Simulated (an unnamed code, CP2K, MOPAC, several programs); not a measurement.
Energy against volume for an ordered 8-atom cell of BeSnP2 on the zincblende lattice (Pmn2_1), at fixed shape and fractional coordinates, computed by several methods (PBE and r2SCAN, where shown, with plane waves in the unnamed code); the cell shown is that of r2SCAN. With free coordinates or axes held, a curve is too stiff, and on another method's shape its minimum isn't the method's own volume. It is orthorhombic, Pmn2_1 (No. 31); conventional cell a = 3.849 Å, b = 7.675 Å, c = 5.409 Å, 19.97 Å³ an atom. Be has 4 P at 2.20–2.23 Å; P has 3 Be at 2.20–2.22 Å and 1 Sn at 2.46 Å; Sn has 4 P at 2.46–2.55 Å; P has 1 Be at 2.23 Å and 3 Sn at 2.52–2.55 Å. The structure was generated, not taken from experiment, and needn't be the ground state; spin polarisation is off. Energies count from each curve's lowest point; fits are third-order Birch-Murnaghan.

```xyz
8
Lattice="3.8489 0.0000 0.0000 0.0000 7.6749 0.0000 0.0000 0.0000 5.4090" Properties=species:S:1:pos:R:3 pbc="T T T"
Be    0.0000    4.6424   -0.0609
P     1.9244    4.5445    4.2480
Be    1.9244    3.0326    2.6436
P     0.0000    3.1304    1.5435
Sn    0.0000    1.1514    0.0742
P     1.9244    1.1598    3.8522
Sn    1.9244    6.5235    2.7787
P     0.0000    6.5151    1.1477
```

PBE, on the shape of its own relaxed cell:
```csv
V (Å³/atom),E (meV/atom)
19.000,19.15
19.607,4.53
20.213,0.00
20.819,4.08
21.426,15.49
```
V₀ = 20.21 Å³ an atom and B₀ = 76 GPa.

r2SCAN, on the shape of its own relaxed cell:

| V (Å³/atom) | E (meV/atom) |
| --- | --- |
| 18.774 | 20.65 |
| 19.373 | 4.89 |
| 19.973 | 0.00 |
| 20.572 | 4.39 |
| 21.171 | 16.70 |

V₀ = 19.97 Å³ an atom and B₀ = 82 GPa.

PBE/SZV (CP2K), on the shape of the cell shown:
```tsv
V (Å³/atom)	E (meV/atom)
17.576	426.38
18.774	240.86
19.973	118.98
21.171	41.93
22.369	0.00
```
The lowest point is an end point, so the minimum isn't bracketed.

light PBE (260 eV, its own mesh), on the shape of the cell shown:
```
V (Å³/atom)  E (meV/atom)
     18.375         59.57
     19.174         16.32
     19.973          0.00
     20.772          2.59
     21.570         11.19
     22.369         40.21
```
The points scatter about a smooth fit, as a low cutoff and a light mesh can make them, so no fit is quoted.

**Question.** PM7 (MOPAC), on the shape of the cell shown, as a cluster of 96 atoms at the zone centre, gives
```tsv
V (Å³/atom)	E (meV/atom)
17.576	62.86
18.774	0.00
19.973	9.30
21.171	67.30
22.369	159.44
```
What equilibrium volume and bulk modulus follow?

**Answer.** V₀ = 19.18 Å³ an atom and B₀ = 134 GPa.

Wall times, where recorded: PBE single point in the unnamed code (11 runs, 8 atoms), 1.5 to 13 s each on 2 threads; r2SCAN single point in the unnamed code (5 runs, 8 atoms), 21 to 25 s each on 2 threads. They ran on Arm Neoverse V1. The hosts were shared, and the unnamed code was a development build.
